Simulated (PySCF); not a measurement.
# W(NMe)2Br2: geometry, NMR shifts and electronic excitations

Wanted: the NMR shifts and electronic excitations of W(NMe)2Br2 (`C[N]=[W]([Br])([Br])=[N]C`), by calculation.

The runs use PySCF 2.14.0, with density-fitted response routines of our own; the level of theory stands in each step. All values are computed, except where a source is named. Atoms count from 0, in the outputs and in this text.

### 1 Starting geometry

13 atoms, charge 0, multiplicity 1; geometry from: GFN2-xTB. The atoms were then displaced at random by about 0.03 Å, so the start is not that level's minimum.

Bonds of the start (Å): W0–N1 1.77, W0–N6 1.76, W0–Br11 2.51, W0–Br12 2.42, N1–C2 1.38, C2–H3 1.19, C2–H4 1.05, C2–H5 1.12, N6–C7 1.43, C7–H8 1.01, C7–H9 1.07, C7–H10 1.11.

### 2 Geometry optimisation at PBE0-D3(BJ)/def2-SVP

What the job is given:

```
{"job": {"xc": "PBE0", "basis": "def2-SVP", "d3": "d3bj", "grid": 1, "maxiter": 40, "shake": 0.03, "kind": "geom"}, "charge": 0, "multiplicity": 1}
W     -1.011140    -0.072520    -0.744910
N     -1.157740    -0.031470     1.019180
C     -0.893870    -0.044400     2.378440
H     -0.256180     0.913870     2.689290
H     -1.744630    -0.191580     2.982350
H     -0.149920    -0.844280     2.620790
N      0.610860     0.017580    -1.426300
C      2.031560     0.048620    -1.607040
H      2.261540    -0.075200    -2.587710
H      2.394020     0.976550    -1.204130
H      2.415180    -0.791290    -0.986130
Br    -2.199090     2.000670    -1.509580
Br    -2.269970    -1.958660    -1.602050
```

The run is started by

```console
OMP_NUM_THREADS=1 python probes_run.py task.json out
```

The driver reads the jobs from task.json and runs them one after another.

The program printed:

```text
step   0  E = -5403.29292373  max force = 0.079366
step   1  E = -5403.31373129  max force = 0.019613
step   2  E = -5403.31618414  max force = 0.011121
step   3  E = -5403.31717010  max force = 0.006106
step   4  E = -5403.31751492  max force = 0.003713
step   5  E = -5403.31761288  max force = 0.001308
step   6  E = -5403.31754467  max force = 0.002426
step   7  E = -5403.31754369  max force = 0.002710
step   8  E = -5403.31759850  max force = 0.001310
step   9  E = -5403.31762844  max force = 0.000794
step  10  E = -5403.31764952  max force = 0.000677
step  11  E = -5403.31766450  max force = 0.000590
step  12  E = -5403.31767121  max force = 0.000552
step  13  E = -5403.31767314  max force = 0.000546
step  14  E = -5403.31767414  max force = 0.000542
step  15  E = -5403.31767464  max force = 0.000538
step  16  E = -5403.31767488  max force = 0.000537
step  17  E = -5403.31767509  max force = 0.000536
step  18  E = -5403.31767530  max force = 0.000535
step  19  E = -5403.31767551  max force = 0.000535
step  20  E = -5403.31767571  max force = 0.000531
step  21  E = -5403.31767592  max force = 0.000533
step  22  E = -5403.31767613  max force = 0.000532
step  23  E = -5403.31767633  max force = 0.000531
step  24  E = -5403.31767654  max force = 0.000531
step  25  E = -5403.31767674  max force = 0.000529
step  26  E = -5403.31767694  max force = 0.000527
step  27  E = -5403.31767715  max force = 0.000526
step  28  E = -5403.31767735  max force = 0.000525
step  29  E = -5403.31767756  max force = 0.000525
step  30  E = -5403.31767776  max force = 0.000524
step  31  E = -5403.31767796  max force = 0.000522
step  32  E = -5403.31767817  max force = 0.000522
step  33  E = -5403.31767837  max force = 0.000521
step  34  E = -5403.31767857  max force = 0.000519
step  35  E = -5403.31767877  max force = 0.000519
step  36  E = -5403.31767898  max force = 0.000518
step  37  E = -5403.31767918  max force = 0.000516
step  38  E = -5403.31767938  max force = 0.000516
step  39  E = -5403.31767958  max force = 0.000515
step  40  E = -5403.31767978  max force = 0.000513
optimisation not converged
```

Run time: 42 min. Hardware: 1 thread of Intel Xeon at 2.50GHz, shared host; peak memory 0.94 GiB.

Step by step: (not every step is listed) (the energy doesn't fall at every step)

```
step  energy from step 0 (eV)  largest force component (eV/Å)
   0                   0.0000                          4.0812
   1                  -0.5662                          1.0085
   2                  -0.6329                          0.5719
   3                  -0.6598                          0.3140
   4                  -0.6692                          0.1909
   5                  -0.6718                          0.0673
   6                  -0.6700                          0.1247
   7                  -0.6699                          0.1394
   8                  -0.6714                          0.0674
  10                  -0.6728                          0.0348
  12                  -0.6734                          0.0284
  14                  -0.6735                          0.0279
  16                  -0.6735                          0.0276
  18                  -0.6735                          0.0275
  20                  -0.6735                          0.0273
  22                  -0.6735                          0.0274
  24                  -0.6736                          0.0273
  26                  -0.6736                          0.0271
  28                  -0.6736                          0.0270
  30                  -0.6736                          0.0269
  32                  -0.6736                          0.0268
  34                  -0.6736                          0.0267
  35                  -0.6736                          0.0267
  36                  -0.6736                          0.0266
  37                  -0.6736                          0.0265
  38                  -0.6736                          0.0265
  39                  -0.6736                          0.0265
  40                  -0.6736                          0.0264
```

Distances of close pairs at the start and the end, largest changes first:

```
   bond  before (Å)  after (Å)  change (Å)
  C2–H3       1.192      1.103      -0.089
  C7–H8       1.015      1.103      +0.088
W0–Br11       2.509      2.445      -0.064
  C2–H4       1.054      1.103      +0.049
  N1–C2       1.385      1.418      +0.033
  C7–H9       1.075      1.103      +0.029
  W0–N1       1.771      1.742      -0.029
W0–Br12       2.424      2.448      +0.024
```

The final coordinates are the input of the step that follows.

The optimisation stopped before it met its thresholds, so this geometry is not quite a stationary point, and what follows inherits that.

```
                         at the end point                value
rotational constants (GHz, main isotopes)  0.833, 0.548, 0.456
                        dipole moment (D)                 4.00
```

### 3 Nuclear shieldings: PBE0/def2-TZVP+pcSseg-1

What the job is given:

```
{"job": {"kind": "nmr", "xc": "PBE0", "basis": {"default": "pcSseg-1", "W": "def2-TZVP"}}, "charge": 0, "multiplicity": 1}
W     -1.124552     0.092930    -0.931184
N     -1.262828    -0.023668     0.801384
C     -0.860216    -0.118362     2.157340
H     -0.341519     0.801724     2.476766
H     -1.735629    -0.259775     2.813096
H     -0.173918    -0.968092     2.314639
N      0.560059     0.040283    -1.356870
C      1.967953    -0.005590    -1.219493
H      2.446001    -0.134504    -2.204694
H      2.344607     0.932244    -0.776998
H      2.281759    -0.841278    -0.571144
Br    -1.896686     2.322522    -1.572120
Br    -2.174413    -1.890544    -1.908521
```

Method: GIAO PBE0/pcSseg-1 W:def2-TZVP NMR shielding, scalar relativity only through core potentials, gas phase.

The program printed:

```text
coarse grid: 59032 points
cycle   1  E = -5403.2804466829  dE = -2.270e+01  |g| = 1.390e+00  |ddm| = 9.946e+00
cycle   2  E = -5400.8161286944  dE =  2.464e+00  |g| = 3.576e+00  |ddm| = 2.560e+00
cycle   3  E = -5403.4040166748  dE = -2.588e+00  |g| = 7.114e-01  |ddm| = 2.356e+00
cycle   4  E = -5403.5054310027  dE = -1.014e-01  |g| = 2.363e-01  |ddm| = 6.544e-01
cycle   5  E = -5403.5153616604  dE = -9.931e-03  |g| = 1.279e-01  |ddm| = 3.119e-01
cycle   6  E = -5403.5197307219  dE = -4.369e-03  |g| = 1.252e-02  |ddm| = 1.221e-01
cycle   7  E = -5403.5197444499  dE = -1.373e-05  |g| = 1.005e-02  |ddm| = 1.229e-02
cycle   8  E = -5403.5197645233  dE = -2.007e-05  |g| = 3.451e-03  |ddm| = 7.389e-03
cycle   9  E = -5403.5197672170  dE = -2.694e-06  |g| = 4.791e-04  |ddm| = 2.358e-03
final grid: 118376 points
cycle  10  E = -5403.5196913139  dE =  1.704e-07  |g| = 1.179e-03  |ddm| = 1.327e-03
cycle  11  E = -5403.5196884462  dE =  2.868e-06  |g| = 3.856e-03  |ddm| = 2.806e-03
cycle  12  E = -5403.5196915981  dE = -3.152e-06  |g| = 2.068e-04  |ddm| = 2.216e-03
cycle  13  E = -5403.5196916079  dE = -9.784e-09  |g| = 7.319e-05  |ddm| = 2.165e-04
cycle  14  E = -5403.5196916090  dE = -1.109e-09  |g| = 2.206e-05  |ddm| = 5.658e-05
cycle  15  E = -5403.5196916091  dE = -9.186e-11  |g| = 8.224e-06  |ddm| = 2.079e-05
converged SCF energy = -5403.5196916091

GIAO shielding tensors (ppm)
atom      isotropic    diamagn.    paramagn.     s11        s22        s33       span
  0 W          nan         nan         nan        nan        nan        nan        nan
  1 N     -148.876     326.437    -475.314   -431.021    -97.754     82.147    513.168
  2 C      134.305     247.475    -113.171    105.376    113.854    183.684     78.308
  3 H       27.158      29.608      -2.450     24.201     26.169     31.102      6.901
  4 H       27.714      26.200       1.514     24.024     26.115     33.003      8.979
  5 H       26.928      30.107      -3.179     23.989     26.104     30.690      6.701
  6 N     -148.098     326.497    -474.595   -426.464    -99.764     81.934    508.398
  7 C      134.356     247.584    -113.229    104.742    114.395    183.930     79.188
  8 H       27.675      26.265       1.410     23.985     26.131     32.909      8.924
  9 H       27.212      29.506      -2.295     24.246     26.171     31.218      6.971
 10 H       26.915      30.158      -3.243     23.953     26.090     30.702      6.750
 11 Br    2204.836    3126.016    -921.180   1375.166   2432.379   2806.963   1431.797
 12 Br    2197.773    3125.877    -928.104   1376.249   2429.244   2787.825   1411.576
```

Wall time 3.1 min (1 thread of Intel Xeon at 2.50GHz, shared host); peak memory 1.3 GiB.

The references, computed at this level on geometries of the same kind, shield at (ppm): ¹H TMS 31.27, ¹³C TMS 184.4, ¹⁵N NH3 265.7, ⁷⁹Br HBr 2584. Their shielding less the atom's gives the shift. The references are single molecules in the gas phase, so shifts against H2O, NH3, PH3, H3PO4 or CFCl3 are not on the usual liquid scales and can be off by tens of ppm. Atoms listed in one row are averaged.

```
                  atoms                       environment  σ (ppm)  δ (ppm)
                 C2, C7           carbon bonded to N, 3 H    134.3     50.1
H3, H4, H5, H8, H9, H10  hydrogen on a carbon bonded to N    27.27     4.00
                 N1, N6           nitrogen bonded to C, W   -148.5    414.2
             Br11, Br12               bromine bonded to W     2201      383
```

Atoms past Kr carry core potentials, so their printed shieldings have no meaning and are left out of the table.

Charges from the same density, by scheme (e):

```
     atoms  Mulliken  ESP fit
        W0      1.00     0.30
    N1, N6     -0.48    -0.12
    C2, C7     -0.08    -0.35
Br11, Br12     -0.34    -0.14
```

Mayer bond orders: W0–N1 2.11, W0–N6 2.12, W0–Br11 0.95, W0–Br12 0.95, N1–C2 0.97, N6–C7 0.97.

With diffuse functions Mulliken charges and Mayer bond orders lose their meaning; the other schemes are steadier.

The fields below are evaluated on a grid from the run's orbitals.

Frontier orbitals at PBE0/def2-TZVP+pcSseg-1, with the share of their density that lies nearest to each atom:

```
orbital  energy (eV)                                             lies on
   HOMO        -7.32  N1, N6 about 30 % each; Br11, Br12 about 10 % each
   LUMO        -2.13                 W0 57 %; Br11, Br12 about 14 % each
```

ELF in a plane through or near 7 of the atoms.

Ten even steps from ' ' (0.00) to '@' (1.00):
```
                                                        
                                                        
                                                        
                                                        
                                                        
                          ....                          
                ..::....++%%%%++..::--::                
              ..++####::**..::**--##%%**..              
                ++%%####==**##==****%%++                
        ##@@##----##--==##--::##==..##==--%%@@%%..      
      --@@@@@@@@==**%%**++::::==**%%++--@@@@@@@@==      
      ::@@@@@@%%....==::        ..==  ..%%@@@@@@--      
        --++==--++##**::        ..++##++----++--        
                ::--::..          ::::..                
                                                        
                                                        
                                                        
                                                        
                                                        
                                                        
```
The map spans 11.8 Å across and 10.7 Å up, centred on the molecule. Atoms in the plane (x, y in Å): W0 (0.0, 1.5), N1 (1.4, 0.5), C2 (2.2, -0.7), H4 (3.3, -0.5), N6 (-1.4, 0.4), C7 (-2.2, -0.7), H8 (-3.3, -0.5).

On the surface of density 0.002 e/bohr³ the electrostatic potential runs from -0.61 V near Br12 to 1.08 V near W0.

(Continued in part 2 of 2.)
